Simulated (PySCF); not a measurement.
# GaCl⁺: spin, charge, geometry and surroundings

Aim: change spin, charge, geometry, field or solvent of GaCl⁺, one at a time, and compare with the base run.

The runs use PySCF 2.14.0; method and basis as typed in the scripts.

1 further run of the same task is left out (it didn't finish).

## Step 1: Where the work starts

GaCl⁺: 2 atoms, charge 1, spin multiplicity 2.

Bond lengths: Ga1–Cl2 2.616 Å.

## Step 2: Base script

Contents of input.py:

```python
from pyscf import gto, scf, mp

mol = gto.M(
    atom='Ga 0 0 0; Cl 0 0 2.616',
    basis='6-31g*',
    charge=1,
    spin=1,
    verbose=3,
)
mf = scf.UHF(mol)
mf.kernel()
mp.MP2(mf).kernel()
mf.dip_moment()
print('orbital energies (hartree):', [e[max(0, n-3):n+3].round(4) for e, n in zip(mf.mo_energy, mol.nelec)])
```

Started as:

```
$ OMP_NUM_THREADS=1 python input.py
```

Its log is not repeated here.

It gives: E(SCF) = -2382.178067 Eh, E(MP2) − E(SCF) = -0.35185 Eh, ⟨S²⟩ = 0.817.

The bond length is a typed value, not an optimised one. The dipole of an ion depends on the origin.

## Step 3: Bond 7.848 Å

Run 1 changes bond length: 2.616 Å → 7.848 Å.

Changes to input.py since step 2:

```diff
@@ -3,3 +3,3 @@
 mol = gto.M(
-    atom='Ga 0 0 0; Cl 0 0 2.616',
+    atom='Ga 0 0 0; Cl 0 0 7.848',
     basis='6-31g*',
```

Started as:

```
$ OMP_NUM_THREADS=1 python input.py
```

Log:

```text
converged SCF energy = -2382.18561860837  <S^2> = 0.75499305  2S+1 = 2.0049868
E(UMP2) = -2382.52703317711  E_corr = -0.341414568737623
E(SCS-UMP2) = -2382.50738625282  E_corr = -0.321767644452977

WARN: System has nonzero charge 1; the dipole moment is origin-dependent.
Location of origin: [0. 0. 0.]

Dipole moment(X, Y, Z, Debye):  0.00000,  0.00000,  0.06658
orbital energies (hartree): [array([-0.6433, -0.5693, -0.5687, -0.1957, -0.1957, -0.1956]), array([-0.6905, -0.544 , -0.5434, -0.1957, -0.1957, -0.1956])]
```

Wall time 0.87 s (1 thread of AMD EPYC 9R14, shared host); peak memory 0.14 GiB.

Result: E(SCF) = -2382.185619 Eh (-0.2055 eV from the base), E(MP2) − E(SCF) = -0.34141 Eh, ⟨S²⟩ = 0.755.

## Step 4: Sextet

Run 2 changes spin (2S): 1 → 5.

Changes to input.py since step 2:

```diff
@@ -6,3 +6,3 @@
     charge=1,
-    spin=1,
+    spin=5,
     verbose=3,
```

Started as:

```
$ OMP_NUM_THREADS=1 python input.py
```

Log:

```text
converged SCF energy = -2381.80975486086  <S^2> = 8.7596165  2S+1 = 6.0032046
E(UMP2) = -2382.12012928995  E_corr = -0.310374429086075
E(SCS-UMP2) = -2382.09102494815  E_corr = -0.28127008729016

WARN: System has nonzero charge 1; the dipole moment is origin-dependent.
Location of origin: [0. 0. 0.]

Dipole moment(X, Y, Z, Debye):  0.00000, -0.00000, 11.92057
orbital energies (hartree): [array([-0.71  , -0.4321, -0.4321, -0.1414, -0.0236,  0.0583]), array([-1.3865, -1.3652, -0.8973, -0.4139, -0.4139, -0.2078])]
```

It took 0.96 s on 1 thread of AMD EPYC 9R14, shared host.

This run: E(SCF) = -2381.809755 Eh (+10.0223 eV from the base), E(MP2) − E(SCF) = -0.31037 Eh, ⟨S²⟩ = 8.760.

This is not the lowest spin state: the same input with spin=1 ends 10.02 eV lower.

## Step 5: PCM, ε = 2.27

Run 3 changes solvent: none (gas phase) → PCM, ε = 2.27; step after the SCF: mp2 → analyze.

Contents of input.py:

```python
from pyscf import gto, scf, solvent

mol = gto.M(
    atom='Ga 0 0 0; Cl 0 0 2.616',
    basis='6-31g*',
    charge=1,
    spin=1,
    verbose=3,
)
mf = scf.UHF(mol)
mf = solvent.PCM(mf)
mf.with_solvent.eps = 2.27
mf.kernel()
mf.analyze()
print('orbital energies (hartree):', [e[max(0, n-3):n+3].round(4) for e, n in zip(mf.mo_energy, mol.nelec)])
```

Started as:

```
$ OMP_NUM_THREADS=1 python input.py
```

Log:

```text
WARN: PCM is an experimental feature. It is still in testing.
Features and APIs may be changed in the future.

converged SCF energy = -2382.24340870848  <S^2> = 0.82615629  2S+1 = 2.0747591
**** MO energy ****
                             alpha | beta                alpha | beta
MO #1   energy= -379.038735154234  | -379.038023896646  occ= 1 | 1
MO #2   energy= -104.961780007779  | -104.951885322529  occ= 1 | 1
MO #3   energy= -48.4124373421666  | -48.4117337950044  occ= 1 | 1
MO #4   energy= -42.7408031408341  | -42.7408174806801  occ= 1 | 1
MO #5   energy= -42.740803140834   | -42.7408174806801  occ= 1 | 1
MO #6   energy= -42.7405336406873  | -42.7400630067792  occ= 1 | 1
MO #7   energy= -10.697328588898   | -10.6875717174435  occ= 1 | 1
MO #8   energy= -8.18160018931107  | -8.15371953482016  occ= 1 | 1
MO #9   energy= -8.15913100430715  | -8.15371953482014  occ= 1 | 1
MO #10  energy= -8.15913100430713  | -8.14003279383757  occ= 1 | 1
MO #11  energy= -6.6198110278334   | -6.61744028303312  occ= 1 | 1
MO #12  energy= -4.70620690103955  | -4.70522037676131  occ= 1 | 1
MO #13  energy= -4.70620690103954  | -4.7052203767613   occ= 1 | 1
MO #14  energy= -4.7050730569683   | -4.70437799645882  occ= 1 | 1
MO #15  energy= -1.39404295478587  | -1.3932390780351   occ= 1 | 1
MO #16  energy= -1.39404294819009  | -1.3932390697381   occ= 1 | 1
MO #17  energy= -1.39370691322907  | -1.39215071836082  occ= 1 | 1
MO #18  energy= -1.39260032549536  | -1.39215071836081  occ= 1 | 1
MO #19  energy= -1.39260032549536  | -1.39192748904711  occ= 1 | 1
MO #20  energy= -1.2220450542578   | -1.12261662812643  occ= 1 | 1
MO #21  energy= -0.694653870825489 | -0.576309498271567 occ= 1 | 1
MO #22  energy= -0.589405158615543 | -0.569003548469323 occ= 1 | 1
MO #23  energy= -0.58940515861554  | -0.569003548469314 occ= 1 | 1
MO #24  energy= -0.552551595014382 | -0.180978228902084 occ= 1 | 0
MO #25  energy= -0.0782480371847468 | -0.0666217098692995 occ= 0 | 0
MO #26  energy= -0.0782480371847403 | -0.066621709869293 occ= 0 | 0
MO #27  energy= -0.0337841272716028 | 0.00198255046450369 occ= 0 | 0
MO #28  energy= 0.0786209368159088 | 0.0849086636127061 occ= 0 | 0
MO #29  energy= 0.141903014177529  | 0.151630419765729  occ= 0 | 0
MO #30  energy= 0.147160959114481  | 0.151630419765764  occ= 0 | 0
MO #31  energy= 0.147160959114517  | 0.164232788415168  occ= 0 | 0
MO #32  energy= 0.416858858949852  | 0.427339385055837  occ= 0 | 0
MO #33  energy= 0.416858858949859  | 0.427339385055838  occ= 0 | 0
MO #34  energy= 0.42589607533621   | 0.447478492474597  occ= 0 | 0
MO #35  energy= 0.44096452395076   | 0.44748540228589   occ= 0 | 0
MO #36  energy= 0.440971429467516  | 0.449657868547087  occ= 0 | 0
MO #37  energy= 0.570966994318981  | 0.596705304235378  occ= 0 | 0
MO #38  energy= 0.586695517894479  | 0.596705304235416  occ= 0 | 0
MO #39  energy= 0.586695517894494  | 0.624715546295429  occ= 0 | 0
MO #40  energy= 0.668507322159965  | 0.720581945762448  occ= 0 | 0
MO #41  energy= 1.00548647742238   | 1.03788125855697   occ= 0 | 0
MO #42  energy= 1.00548647742238   | 1.03788228425105   occ= 0 | 0
MO #43  energy= 1.02913281068115   | 1.0833058795284    occ= 0 | 0
MO #44  energy= 1.02913383636795   | 1.0833058795284    occ= 0 | 0
MO #45  energy= 1.14922065055004   | 1.21772783504623   occ= 0 | 0
MO #46  energy= 3.08743911026774   | 3.09033447267004   occ= 0 | 0
MO #47  energy= 3.08744046211577   | 3.09033582274576   occ= 0 | 0
MO #48  energy= 3.10772546906207   | 3.11059538702898   occ= 0 | 0
MO #49  energy= 3.10772546906209   | 3.11059538702899   occ= 0 | 0
MO #50  energy= 3.18706224989592   | 3.19152599702069   occ= 0 | 0

To work with the spin densities directly, `use mulliken_meta_spin()` only printing them here.

 ** Mulliken spin pop alpha/beta on meta-lowdin orthogonal AOs **
 ** Mulliken Spin Density (per atom)  **
spin density of  0 Ga =      0.21724
spin density of  1 Cl =      0.78276
 ** Mulliken pop alpha/beta on meta-lowdin orthogonal AOs **
 ** Mulliken atomic charges   ( Nelec_alpha | Nelec_beta ) **
charge of  0Ga =      0.98460  (    15.11632     14.89908 )
charge of  1Cl =      0.01540  (     8.88368      8.10092 )

WARN: System has nonzero charge 1; the dipole moment is origin-dependent.
Location of origin: [0. 0. 0.]

Dipole moment(X, Y, Z, Debye): -0.00000,  0.00000, -0.35639
orbital energies (hartree): [array([-0.5894, -0.5894, -0.5526, -0.0782, -0.0782, -0.0338]), array([-0.5763, -0.569 , -0.569 , -0.181 , -0.0666, -0.0666])]
```

Run time: 3.5 s. Hardware: 1 thread of AMD EPYC 9R14, shared host.

Outcome: E(SCF) = -2382.243409 Eh (-1.7780 eV from the base), ⟨S²⟩ = 0.826.

## Step 6: Bond 2.302 Å

Run 4 changes bond length: 2.616 Å → 2.302 Å.

Changes to input.py since step 2:

```diff
@@ -3,3 +3,3 @@
 mol = gto.M(
-    atom='Ga 0 0 0; Cl 0 0 2.616',
+    atom='Ga 0 0 0; Cl 0 0 2.302',
     basis='6-31g*',
```

Started as:

```
$ OMP_NUM_THREADS=1 python input.py
```

Log:

```text
converged SCF energy = -2382.18695681754  <S^2> = 0.80245953  2S+1 = 2.051789
E(UMP2) = -2382.55122248817  E_corr = -0.364265670630097
E(SCS-UMP2) = -2382.52480379287  E_corr = -0.337846975325202

WARN: System has nonzero charge 1; the dipole moment is origin-dependent.
Location of origin: [0. 0. 0.]

Dipole moment(X, Y, Z, Debye):  0.00000, -0.00000, -0.43871
orbital energies (hartree): [array([-0.69  , -0.69  , -0.67  , -0.2065, -0.2065, -0.1207]), array([-0.7228, -0.6777, -0.6777, -0.3061, -0.1785, -0.1785])]
```

It took 1 s on 1 thread of AMD EPYC 9R14, shared host.

Outcome: E(SCF) = -2382.186957 Eh (-0.2419 eV from the base), E(MP2) − E(SCF) = -0.36427 Eh, ⟨S²⟩ = 0.802.

## Step 7: Bond 2.694 Å

Run 5 changes bond length: 2.616 Å → 2.694 Å.

Changes to input.py since step 2:

```diff
@@ -3,3 +3,3 @@
 mol = gto.M(
-    atom='Ga 0 0 0; Cl 0 0 2.616',
+    atom='Ga 0 0 0; Cl 0 0 2.694',
     basis='6-31g*',
```

Started as:

```
$ OMP_NUM_THREADS=1 python input.py
```

Log:

```text
converged SCF energy = -2382.17771032222  <S^2> = 0.80625596  2S+1 = 2.0554863
E(UMP2) = -2382.52782639956  E_corr = -0.350116077341241
E(SCS-UMP2) = -2382.50576676061  E_corr = -0.328056438392289

WARN: System has nonzero charge 1; the dipole moment is origin-dependent.
Location of origin: [0. 0. 0.]

Dipole moment(X, Y, Z, Debye):  0.00000,  0.00000,  0.66994
orbital energies (hartree): [array([-0.6901, -0.6901, -0.6685, -0.1947, -0.1947, -0.1538]), array([-0.6934, -0.6678, -0.6678, -0.2807, -0.1878, -0.1878])]
```

Run time: 1 s. Hardware: 1 thread of AMD EPYC 9R14, shared host.

Result: E(SCF) = -2382.177710 Eh (+0.0097 eV from the base), E(MP2) − E(SCF) = -0.35012 Eh, ⟨S²⟩ = 0.806.

## Step 8: Comparison

```
          run  E(SCF) (hartree)  from base (eV)  gap, α spin (eV)              after the SCF
         base      -2382.178067               0             12.86  MP2 correlation -9.574 eV
 bond 7.848 Å      -2382.185619         -0.2055             10.15  MP2 correlation -9.290 eV
       sextet      -2381.809755        +10.0223              7.91  MP2 correlation -8.446 eV
PCM, ε = 2.27      -2382.243409         -1.7780             12.91                        n/a
 bond 2.302 Å      -2382.186957         -0.2419             12.61  MP2 correlation -9.912 eV
 bond 2.694 Å      -2382.177710         +0.0097             12.89  MP2 correlation -9.527 eV
```

What this shows: Of the runs whose energies can be compared, “sextet” moves the SCF energy most (+10.022 eV). The sextet solution found lies 10.02 eV above the base doublet at this geometry and level. A continuum solvent with ε = 2.27 lowers the energy by 1.778 eV, a large gain because the system is charged. The dearest run is “PCM, ε = 2.27”, at 3.5 s against 1 s. With bond 7.848 Å the frontier gap moves by over 1.5 eV, which can mean another electronic state rather than the bond length alone.
